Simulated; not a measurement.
**CH4BBr: interaction energy of a dimer with the counterpoise correction in Python**

How strongly do two molecules of CH4BBr bind, and how much of that is basis error? Wanted for CH4BBr: the interaction energy of a dimer with the counterpoise correction.

Computed with the Python package of the program. Level of theory: r2SCAN/def2-SVP.

### 1 The structure

Bond lengths: B1–C2 1.610 Å, C2–Br3 1.960 Å, B1–H4 1.181 Å, B1–H5 1.151 Å, C2–H6 1.116 Å, C2–H7 1.113 Å. Angles: B1–C2–Br3 111.2°, B1–C2–H6 108.6°, B1–C2–H7 109.9°, Br3–C2–H6 109.2°, Br3–C2–H7 110.3°, H6–C2–H7 107.5°, C2–B1–H4 116.6°, C2–B1–H5 120.3°, H4–B1–H5 122.8°.

The script holds or builds the structure itself.

### 2 The code

Contents of ch4bbr_dimer.py:

```python
"""Binding of a CH4BBr dimer at a trial geometry."""

import dft as az

FIRST = [
    ("B", (-0.1336, -0.957, -0.1313)),
    ("C", (0.2316, 0.5731, 0.2123)),
    ("Br", (-0.976, 1.8145, -0.7063)),
    ("H", (-0.0814, -1.2715, -1.2683)),
    ("H", (-0.5083, -1.6646, 0.6951)),
    ("H", (1.2802, 0.7708, -0.1148)),
    ("H", (0.1872, 0.7345, 1.3131)),
]
SECOND = [
    ("B", (0.3262, 3.5274, -2.8051)),
    ("C", (1.0574, 3.3089, -4.2229)),
    ("Br", (1.6741, 5.0118, -4.9733)),
    ("H", (-0.6293, 4.2213, -2.8033)),
    ("H", (0.7817, 3.0905, -1.843)),
    ("H", (0.3323, 2.8376, -4.9284)),
    ("H", (1.9135, 2.6072, -4.1028)),
]

def energy(atoms, ghosts=()):
    molecule = az.Crystal.molecule()
    for symbol, xyz in atoms:
        molecule = molecule.atom(symbol, xyz)
    calc = (
        molecule.calculation()
        .basis(gaussian="def2-SVP")
        .functional("r2SCAN")
    )
    deck = calc.input()
    if ghosts:
        deck = deck.set(az.key.basis.gaussian.ghost_atoms, [{"symbol": s, "position_ang": list(xyz)} for s, xyz in ghosts])
    return az.Session.from_dict(deck).plan().execute().report["free_energy_ev"]


def main() -> None:
    # monomers in their own basis and in the basis of the dimer
    both = energy(FIRST + SECOND)
    alone = energy(FIRST) + energy(SECOND)
    ghosted = energy(FIRST, SECOND) + energy(SECOND, FIRST)
    print(f"dimer {both:.6f} eV")
    print(f"interaction, uncorrected   {23.060548 * (both - alone):8.3f} kcal/mol")
    print(f"interaction, counterpoise  {23.060548 * (both - ghosted):8.3f} kcal/mol")
    print(f"basis-set superposition    {23.060548 * (alone - ghosted):8.3f} kcal/mol")


if __name__ == "__main__":
    main()
```

### 3 Launch

Command:

```sh
$ python ch4bbr_dimer.py
```

The log of the run:

```text
dimer -143625.019688 eV
interaction, uncorrected      4.467 kcal/mol
interaction, counterpoise     5.257 kcal/mol
basis-set superposition       0.790 kcal/mol
```

It took 35 s on 1 thread of Arm Neoverse V2, shared host; peak memory 0.3 GiB.

### 4 What each run gave

One row for each of the 5 runs:

| run | system | ghost atoms | energy (eV) | SCF cycles | CPU time (s) |
| --- | --- | --- | --- | --- | --- |
| 1 | C2H8B2Br2 | not set | -143625.0197 | 18 | 12 |
| 2 | CH4BBr | not set | -71812.6067 | 17 | 3.2 |
| 3 | CH4BBr | not set | -71812.6067 | 17 | 3.2 |
| 4 | CH4BBr | a list of 7 | -71812.6351 | 17 | 7.8 |
| 5 | CH4BBr | a list of 7 | -71812.6126 | 17 | 8 |

Totals carry meaning only in balanced differences at one level of theory.

### 5 Summary of results

| quantity | value |
| --- | --- |
| interaction energy, uncorrected | 4.467 kcal/mol |
| interaction energy, counterpoise | 5.257 kcal/mol |
| runs compared | 5 |

The pair is unbound at this geometry and level. Uncorrected it is 4.467 kcal/mol, with the counterpoise correction 5.257 kcal/mol; the difference, 0.79 kcal/mol, is the superposition error. The pose is repulsive. The dimer is a generated trial pose of unrelaxed monomers, not a minimum, so the figure is no binding energy, and the basis set is small. This level lacks the dispersion part of the attraction (electrostatics and induction are there), which can decide the sign where the interaction is weak.
